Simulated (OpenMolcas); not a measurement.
# N12/MINI (RICD fitting) run of C9H6N2 (SMILES C=N/C(C#CC)=C\C#CC#N)

Aim: the electrostatic solvation energy at fixed shape (PCM, ethylether) of C9H6N2 at N12/MINI (RICD fitting), from 2 runs. 

The results are computed with OpenMolcas 26.06.

## 1. The molecule

C9H6N2 has 17 atoms, charge 0, and is taken as a singlet. SMILES: `C=N/C(C#CC)=C\C#CC#N`. Geometry: relaxed at GFN2-xTB.

Bond lengths: C1–N2 1.255 Å, N2–C3 1.379 Å, C3–C4 1.415 Å, C4–C5 1.205 Å, C5–C6 1.442 Å, C3–C7 1.362 Å, C7–C8 1.387 Å, C8–C9 1.217 Å, C9–C10 1.355 Å, C10–N11 1.152 Å, C1–H12 1.094 Å, C1–H13 1.080 Å, C6–H14 1.090 Å, C6–H15 1.090 Å, C6–H16 1.090 Å, C7–H17 1.081 Å. Some angles: C1–N2–C3 124.6°, N2–C3–C4 119.3°, N2–C3–C7 119.8°, C4–C3–C7 120.8°, C3–C4–C5 176.0°, C4–C5–C6 177.8°, C3–C7–C8 122.8°, C7–C8–C9 179.5°, C8–C9–C10 179.8°, C9–C10–N11 179.7°.

## 2. Energy and forces at N12/MINI (RICD fitting)

mol.inp reads:

```
* C9H6N2 Kohn-Sham DFT
&GATEWAY
BasLib=$CurrDir
Coord
17
angstrom
C       -0.211250       2.273420       0.024980
N       -0.692840       1.200140      -0.412780
C       -0.197420      -0.054740      -0.125940
C        1.203040      -0.250100      -0.068260
C        2.404100      -0.333120      -0.026310
C        3.836450      -0.485890       0.034240
C       -1.053480      -1.102840       0.025660
C       -2.432330      -0.957820      -0.011580
C       -3.642860      -0.841340      -0.046590
C       -4.990760      -0.712250      -0.081840
N       -6.137260      -0.602780      -0.106220
H        0.609130       2.340560       0.745040
H       -0.651570       3.199640      -0.314460
H        4.310940       0.482510       0.191120
H        4.201310      -0.910700      -0.901010
H        4.107090      -1.152810       0.852760
H       -0.662290      -2.091860       0.221170
Basis=MINI
Group=NoSym
RICD
&SEWARD
&SCF
KSDFT=2
1.0 GGA_X_N12
1.0 GGA_C_N12
PrOrbitals=0
&ALASKA
```

The basis set MINI is read from a file made from the Basis Set Exchange's data (not shown).

On the command line:

```sh
$ export MOLCAS_MEM=2480
$ pymolcas mol.inp > mol.log
```

Output, cut to the lines that bear on the results:

```text
--- Start Module: gateway ---
[...]
--- Stop Module: gateway /rc=_RC_ALL_IS_WELL_ ---
[...]
      Basis functions           61
[...]
--- Start Module: scf ---
[...]
       Convergence after  18 Iterations
[...]
::    Total KS-DFT energy                            -452.1006870508
[...]
      Total spin, S                                     0.0000000000
[...]
      Total electronic charge=   74.000000
      Total            charge=   -0.000000
[...]
      Dipole Moment (debye):
      Origin of the operator (angstrom)=   -1.0183   -0.1361   -0.0688
                   X=  7.8583E+00               Y=  1.1615E+00               Z=  1.0808E+00           Total=  8.0169E+00
      Quadrupole Moment (debye*angstrom):
[...]
--- Stop Module: scf /rc=_RC_ALL_IS_WELL_ ---
[...]
--- Start Module: alaska ---
[...]
 *              Molecular gradients               *
 **************************************************
  Irreducible representation: a
 ------------------------------------------------------------------------------------------
                              X                       Y                       Z
 ------------------------------------------------------------------------------------------
  C1               -3.39053052458405E-02   -3.54107908143888E-02   -2.70580851056375E-02
  N2                8.97368645777901E-02    6.58409989541751E-02    6.77548225221480E-02
  C3               -1.41385279909647E-02   -1.22536625365343E-02   -1.11019856293637E-03
  C4                9.17558747301923E-02   -2.99170568369211E-03    2.35820105641821E-03
  C5               -8.82724404489768E-02    5.11743594643765E-03   -3.55732970246919E-03
  C6                1.97761472768025E-02   -4.01809280295340E-03    6.10413675692256E-04
  C7                4.24931772298587E-03    1.88508873542048E-04    1.38266577799040E-03
  C8               -7.23630406156426E-02   -2.25035947000407E-03    3.98221791792941E-04
[...]
--- Stop Module: alaska /rc=_RC_ALL_IS_WELL_ ---
[...]
```

It took 19 s on 1 thread of Intel Xeon Platinum 8375C at 2.90GHz (Ice Lake), shared host; peak memory 0.42 GiB.

## 3. Energy and forces at N12/MINI (RICD fitting, PCM ethylether)

mol.inp reads:

```
* C9H6N2 Kohn-Sham DFT

&GATEWAY
 BasLib=$CurrDir
 Coord
 17
 angstrom
 C       -0.211250       2.273420       0.024980
 N       -0.692840       1.200140      -0.412780
 C       -0.197420      -0.054740      -0.125940
 C        1.203040      -0.250100      -0.068260
 C        2.404100      -0.333120      -0.026310
 C        3.836450      -0.485890       0.034240
 C       -1.053480      -1.102840       0.025660
 C       -2.432330      -0.957820      -0.011580
 C       -3.642860      -0.841340      -0.046590
 C       -4.990760      -0.712250      -0.081840
 N       -6.137260      -0.602780      -0.106220
 H        0.609130       2.340560       0.745040
 H       -0.651570       3.199640      -0.314460
 H        4.310940       0.482510       0.191120
 H        4.201310      -0.910700      -0.901010
 H        4.107090      -1.152810       0.852760
 H       -0.662290      -2.091860       0.221170
 Basis=MINI
 Group=NoSym
 RICD
 RF-Input
 PCM-Model
 Solvent=ethylether
 End of RF-Input

&SEWARD

&SCF
 KSDFT=2
 1.0 GGA_X_N12
 1.0 GGA_C_N12
 PrOrbitals=0

&ALASKA
```

The basis set MINI is read from a file made from the Basis Set Exchange's data (not shown).

On the command line:

```sh
$ export MOLCAS_MEM=2480
$ pymolcas mol.inp > mol.log
```

Output, cut to the lines that bear on the results:

```text
--- Start Module: gateway ---
[...]
--- Stop Module: gateway /rc=_RC_ALL_IS_WELL_ ---
[...]
      Basis functions           61
[...]
--- Start Module: scf ---
[...]
       Convergence after  19 Iterations
[...]
::    Total KS-DFT energy                            -452.1092290843
[...]
      Total spin, S                                     0.0000000000
[...]
      Total electronic charge=   74.000000
      Total            charge=   -0.000000
[...]
      Dipole Moment (debye):
      Origin of the operator (angstrom)=   -1.0183   -0.1361   -0.0688
                   X=  9.3292E+00               Y=  1.3921E+00               Z=  1.1880E+00           Total=  9.5071E+00
      Quadrupole Moment (debye*angstrom):
[...]
--- Stop Module: scf /rc=_RC_ALL_IS_WELL_ ---
[...]
--- Start Module: alaska ---
[...]
 *              Molecular gradients               *
 **************************************************
  Irreducible representation: a
 ------------------------------------------------------------------------------------------
                              X                       Y                       Z
 ------------------------------------------------------------------------------------------
  C1               -3.37192136988032E-02   -3.51978679018385E-02   -2.70038930273495E-02
  N2                9.01855231576869E-02    6.74893394923406E-02    6.82977067271464E-02
  C3               -1.54678787796269E-02   -1.36774754245929E-02   -1.12981398322753E-03
  C4                9.46356793390208E-02   -3.17024572481817E-03    2.85275256966519E-03
  C5               -9.01066379211510E-02    5.35873037844126E-03   -3.50125347340280E-03
  C6                2.12841513955837E-02   -4.31899934478575E-03    5.47024883339048E-04
  C7                6.19247108612186E-03   -9.98172454226953E-04    1.63615733626449E-03
  C8               -7.44797298377096E-02   -2.48829568397912E-03    1.97940063626278E-04
[...]
--- Stop Module: alaska /rc=_RC_ALL_IS_WELL_ ---
[...]
```

Wall time 43 s (1 thread of Intel Xeon Platinum 8375C at 2.90GHz (Ice Lake), shared host); peak memory 0.42 GiB.

## 4. What came out

At N12/MINI (RICD fitting):

| quantity | value |
| --- | --- |
| gas phase: total energy | -452.10069 Eh |
| gas phase: dipole moment | 8.02 D |
| gas phase: HOMO energy | -7.97 eV |
| gas phase: LUMO energy | -5.74 eV |
| gas phase: HOMO–LUMO gap | 2.22 eV |
| gas phase: largest force on an atom | 14.412 eV/Å |
| PCM, ethylether: total energy | -452.10923 Eh |
| PCM, ethylether: dipole moment | 9.51 D |
| PCM, ethylether: HOMO energy | -8.02 eV |
| PCM, ethylether: LUMO energy | -5.80 eV |
| PCM, ethylether: HOMO–LUMO gap | 2.22 eV |
| PCM, ethylether: largest force on an atom | 14.281 eV/Å |
| energy change from gas to solvent at fixed shape | -0.232 eV |

**Reading.** The solvent model (PCM, ethylether) lowers the energy by 0.23 eV (−22.4 kJ/mol) at the same shape. It holds the electrostatic part alone, without cavity or dispersion terms. The largest force (PCM, ethylether) is 14.28 eV/Å: the shape isn't a stationary point for this species at this level. The largest force (gas phase) is 14.41 eV/Å: the shape isn't a stationary point for this species at this level.
